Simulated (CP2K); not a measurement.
# C3H4B (SMILES BC1=[C]C1): IPEA1-xTB

Aim: the vertical ionisation energy of C3H4B at IPEA1-xTB, from 2 runs. The job is set up through an ASE script.

The results are computed with CP2K 2026.2.

5 further runs of the same task are left out: 5 set aside as unsound or not needed.

## Step 1: The structure to begin with

The species is C3H4B (8 atoms), meant as a doublet with charge 0. SMILES: `BC1=[C]C1`. The shape is that of a GFN2-xTB optimisation.

Bond lengths: B1–C2 1.487 Å, C2–C3 1.310 Å, C2–C4 1.614 Å, C3–C4 1.461 Å, B1–H5 1.171 Å, B1–H6 1.169 Å, C4–H7 1.083 Å, C4–H8 1.082 Å. Some angles: B1–C2–C3 159.3°, B1–C2–C4 141.9°, C3–C2–C4 58.8°, C2–C3–C4 71.0°, C2–C4–C3 50.1°, C2–B1–H5 119.6°, C2–B1–H6 119.8°, C2–C4–H7 118.0°, C2–C4–H8 118.0°, C3–C4–H7 120.3°.

## Step 2: Energy and gradient at IPEA1-xTB

Contents of job.py:

```python
import numpy as np
from ase import Atoms
from ase.calculators.cp2k import CP2K

atoms = Atoms(['B', 'C', 'C', 'C', 'H', 'H', 'H', 'H'],
              positions=[(-0.240210, 1.517870, 0.020800),
                         (0.271420, 0.155730, 0.326000),
                         (0.959580, -0.791410, 0.912930),
                         (0.124180, -1.386700, -0.126710),
                         (-1.041560, 1.659450, -0.821710),
                         (0.155580, 2.436650, 0.625700),
                         (-0.786810, -1.909110, 0.136340),
                         (0.557830, -1.682460, -1.073350)])
atoms.set_cell([12.0, 14.3, 12.0])
atoms.center()
inp = """
&FORCE_EVAL
   METHOD Quickstep
   &DFT
      MULTIPLICITY 2
      SPIN_POLARIZED T
      &QS
         METHOD XTB
         EPS_DEFAULT 1.0E-10
         &XTB
            GFN_TYPE TBLITE
            &TBLITE
               METHOD IPEA1
            &END TBLITE
            CHECK_ATOMIC_CHARGES F
         &END XTB
      &END QS
      &POISSON
         PERIODIC NONE
         POISSON_SOLVER ANALYTIC
      &END POISSON
      &SCF
         SCF_GUESS ATOMIC
         EPS_SCF 1.0E-07
         MAX_SCF 150
         ADDED_MOS 8
         &DIAGONALIZATION
            ALGORITHM STANDARD
         &END DIAGONALIZATION
         &MIXING
            METHOD DIRECT_P_MIXING
            ALPHA 0.4
         &END MIXING
         &SMEAR ON
            METHOD FERMI_DIRAC
            ELECTRONIC_TEMPERATURE [K] 300
         &END SMEAR
      &END SCF
      &PRINT
         &MOMENTS
            PERIODIC F
            REFERENCE COM
            MAX_MOMENT 1
         &END MOMENTS
         &MO ON
            ENERGIES T
            OCCUPATION_NUMBERS T
            NDIGITS 6
            &EACH
               QS_SCF 0
            &END EACH
            ADD_LAST NUMERIC
         &END MO
         &HIRSHFELD OFF
         &END HIRSHFELD
      &END PRINT
   &END DFT
   &SUBSYS
   &END SUBSYS
&END FORCE_EVAL
"""
cp2k = CP2K(command="cp2k.psmp -s", label="job", inp=inp, basis_set=None, basis_set_file=None, potential_file=None, pseudo_potential=None, xc=None, cutoff=None, max_scf=None, charge=None, uks=False,
            force_eval_method=None, print_level="LOW", poisson_solver=None, stress_tensor=False)
atoms.calc = cp2k
e = atoms.get_potential_energy()
f = atoms.get_forces()
print(f"energy = {e:.6f} eV")
print("forces (eV/angstrom):")
for s, v in zip(atoms.get_chemical_symbols(), f):
    print(f"{s:2s} {v[0]:10.5f} {v[1]:10.5f} {v[2]:10.5f}")
```

On the command line:

```sh
$ OMP_NUM_THREADS=1 python job.py
```

Log:

```text
energy = -294.362205 eV
forces (eV/angstrom):
B     0.07354   -0.53822   -0.00314
C    -0.09063    0.69917    0.02317
C    -0.02560   -0.49222   -0.12142
C     0.13108   -0.30256    0.10024
H    -0.35216    0.17239   -0.35874
H     0.19552    0.46714    0.29366
H     0.04773   -0.00244    0.02310
H     0.02052   -0.00327    0.04311
```

job.out:

```text
CP2K| version string:                                       CP2K version 2026.2
 CP2K| Input file name                                                   job.inp

 GLOBAL| Basis set file name                                           BASIS_SET
 GLOBAL| Potential file name                                           POTENTIAL
 GLOBAL| Coordinate file name                                      __STD_INPUT__
 GLOBAL| Method name                                                        CP2K
 GLOBAL| Project name                                                        job
 GLOBAL| Run type                                                   ENERGY_FORCE
 GLOBAL| FFT library                                                       FFTW3
 GLOBAL| Diagonalization library                                       ScaLAPACK
 GLOBAL| Global print level                                                  LOW
 GLOBAL| Total number of message passing processes                             1
 GLOBAL| Number of threads for this process                                    1
 GLOBAL| CPU model name                                                  UNKNOWN

 GENERATE|  Preliminary Number of Bonds generated:                             0
 GENERATE|  Achieved consistency in connectivity generation.

 *** WARNING in qs_kind_types.F:2330 :: Information provided in the input ***
[... 5 lines left out ...]
 *** WARNING in qs_kind_types.F:2330 :: Information provided in the input ***
[... 85 lines left out ...]
  *** SCF run converged in    15 steps ***
[... 2 lines left out ...]
  Repulsive potential energy:                                   0.24448767604271
[... 1 line left out ...]
  Self-consistent dispersion energy:                            0.00000000000000
[... 2 lines left out ...]
  Electronic entropic energy:                                  -0.00000295632534
[... 2 lines left out ...]
  Total energy:                                               -10.81761246152297
[... 2 lines left out ...]
 TB_DIPOLE| Dipole type                                             non-periodic
[... 1 line left out ...]
 TB_DIPOLE| Moment [a.u.]           0.06026038      -0.65351980      -0.05740036
[... 1 line left out ...]
 TB_DIPOLE| Derivative [a.u.]       0.00000000       0.00000000       0.00000000
[... 49 lines left out ...]
 -------------------------------------------------------------------------------
```

Wall time 0.92 s (1 thread of Arm Neoverse V1, shared host).

## Step 3: The singlet cation at the same level

Contents of cp2k_ase.py:

```python
import numpy as np
from ase import Atoms
from ase.calculators.cp2k import CP2K

atoms = Atoms(['B', 'C', 'C', 'C', 'H', 'H', 'H', 'H'],
              positions=[(-0.240210, 1.517870, 0.020800),
                         (0.271420, 0.155730, 0.326000),
                         (0.959580, -0.791410, 0.912930),
                         (0.124180, -1.386700, -0.126710),
                         (-1.041560, 1.659450, -0.821710),
                         (0.155580, 2.436650, 0.625700),
                         (-0.786810, -1.909110, 0.136340),
                         (0.557830, -1.682460, -1.073350)])
atoms.set_cell([12.0, 14.3, 12.0])
atoms.center()
inp = """
&FORCE_EVAL
  METHOD QS
  &DFT
    CHARGE 1
    &QS
      METHOD XTB
      EPS_DEFAULT 1.0E-10
      &XTB
        GFN_TYPE TBLITE
        &TBLITE
          METHOD IPEA1
        &END TBLITE
        CHECK_ATOMIC_CHARGES F
      &END XTB
    &END QS
    &POISSON
      PERIODIC NONE
      POISSON_SOLVER ANALYTIC
    &END POISSON
    &SCF
      SCF_GUESS ATOMIC
      EPS_SCF 1.0E-07
      MAX_SCF 150
      ADDED_MOS 2
      &DIAGONALIZATION
        ALGORITHM STANDARD
      &END DIAGONALIZATION
      &MIXING
        METHOD DIRECT_P_MIXING
        ALPHA 0.4
      &END MIXING
      &SMEAR ON
        METHOD FERMI_DIRAC
        ELECTRONIC_TEMPERATURE [K] 300
      &END SMEAR
    &END SCF
    &PRINT
      &MOMENTS
        PERIODIC F
        REFERENCE COM
        MAX_MOMENT 1
      &END MOMENTS
      &MO ON
        ENERGIES T
        OCCUPATION_NUMBERS T
        NDIGITS 6
        &EACH
          QS_SCF 0
        &END EACH
        ADD_LAST NUMERIC
      &END MO
      &HIRSHFELD OFF
      &END HIRSHFELD
    &END PRINT
  &END DFT
  &SUBSYS
  &END SUBSYS
&END FORCE_EVAL
"""
calculator = CP2K(command="cp2k.psmp -s", label="mol", inp=inp, basis_set=None, basis_set_file=None, potential_file=None, pseudo_potential=None, xc=None, cutoff=None, max_scf=None, charge=None, uks=False,
            force_eval_method=None, print_level="LOW", poisson_solver=None, stress_tensor=False)
atoms.calc = calculator
e = atoms.get_potential_energy()
f = atoms.get_forces()
print(f"energy = {e:.6f} eV")
print("forces (eV/angstrom):")
for s, v in zip(atoms.get_chemical_symbols(), f):
    print(f"{s:2s} {v[0]:10.5f} {v[1]:10.5f} {v[2]:10.5f}")
```

On the command line:

```sh
$ OMP_NUM_THREADS=1 python cp2k_ase.py
```

Log:

```text
energy = -280.351443 eV
forces (eV/angstrom):
B     0.19823   -0.65592    0.10736
C     1.83466    2.43691    2.51175
C    -3.33641    0.34283   -3.66858
C     1.62788   -2.84119    1.28881
H    -0.46379    0.11700   -0.49370
H     0.18594    0.52282    0.29795
H    -0.11018    0.03090    0.05045
H     0.06368    0.04666   -0.09404
```

mol.out:

```text
CP2K| version string:                                       CP2K version 2026.2
 CP2K| Input file name                                                   mol.inp

 GLOBAL| Basis set file name                                           BASIS_SET
 GLOBAL| Potential file name                                           POTENTIAL
 GLOBAL| Coordinate file name                                      __STD_INPUT__
 GLOBAL| Method name                                                        CP2K
 GLOBAL| Project name                                                        mol
 GLOBAL| Run type                                                   ENERGY_FORCE
 GLOBAL| FFT library                                                       FFTW3
 GLOBAL| Diagonalization library                                       ScaLAPACK
 GLOBAL| Global print level                                                  LOW
 GLOBAL| Total number of message passing processes                             1
 GLOBAL| Number of threads for this process                                    1
 GLOBAL| CPU model name                                                  UNKNOWN

 GENERATE|  Preliminary Number of Bonds generated:                             0
 GENERATE|  Achieved consistency in connectivity generation.

 *** WARNING in qs_kind_types.F:2330 :: Information provided in the input ***
[... 5 lines left out ...]
 *** WARNING in qs_kind_types.F:2330 :: Information provided in the input ***
[... 79 lines left out ...]
  *** SCF run converged in    17 steps ***
[... 2 lines left out ...]
  Repulsive potential energy:                                   0.24448767604271
[... 1 line left out ...]
  Self-consistent dispersion energy:                            0.00000000000000
[... 2 lines left out ...]
  Electronic entropic energy:                                  -0.00000000000000
[... 2 lines left out ...]
  Total energy:                                               -10.30272640235495
[... 2 lines left out ...]
 TB_DIPOLE| Dipole type                                             non-periodic
[... 1 line left out ...]
 TB_DIPOLE| Moment [a.u.]          -0.32899518      -0.40148109      -0.43803267
[... 1 line left out ...]
 TB_DIPOLE| Derivative [a.u.]       0.00000000       0.00000000       0.00000000
[... 38 lines left out ...]
 -------------------------------------------------------------------------------
```

Wall time 0.9 s (1 thread of Arm Neoverse V1, shared host).

## Step 4: Results

At IPEA1-xTB:

```
                                                quantity         value
                             doublet C3H4B: total energy  -10.81761 Eh
doublet C3H4B: dipole moment (from atomic charges alone)        1.67 D
       doublet C3H4B: HOMO energy (highest over α and β)     -10.86 eV
        doublet C3H4B: LUMO energy (lowest over α and β)     -10.40 eV
                            singlet cation: total energy  -10.30273 Eh
                             singlet cation: HOMO energy     -18.77 eV
                             singlet cation: LUMO energy     -17.12 eV
                           singlet cation: HOMO–LUMO gap       1.65 eV
      vertical ionisation energy (to the singlet cation)     14.011 eV
```

Removing an electron at fixed nuclei costs 14.01 eV (323 kcal/mol). Only the singlet of the ionised species was computed; a triplet could lie lower. No empirical shift is applied, and without it xTB methods put this difference several eV too high. The dipole (doublet C3H4B) comes from point charges on the atoms alone, without atomic dipoles, so it is partial.
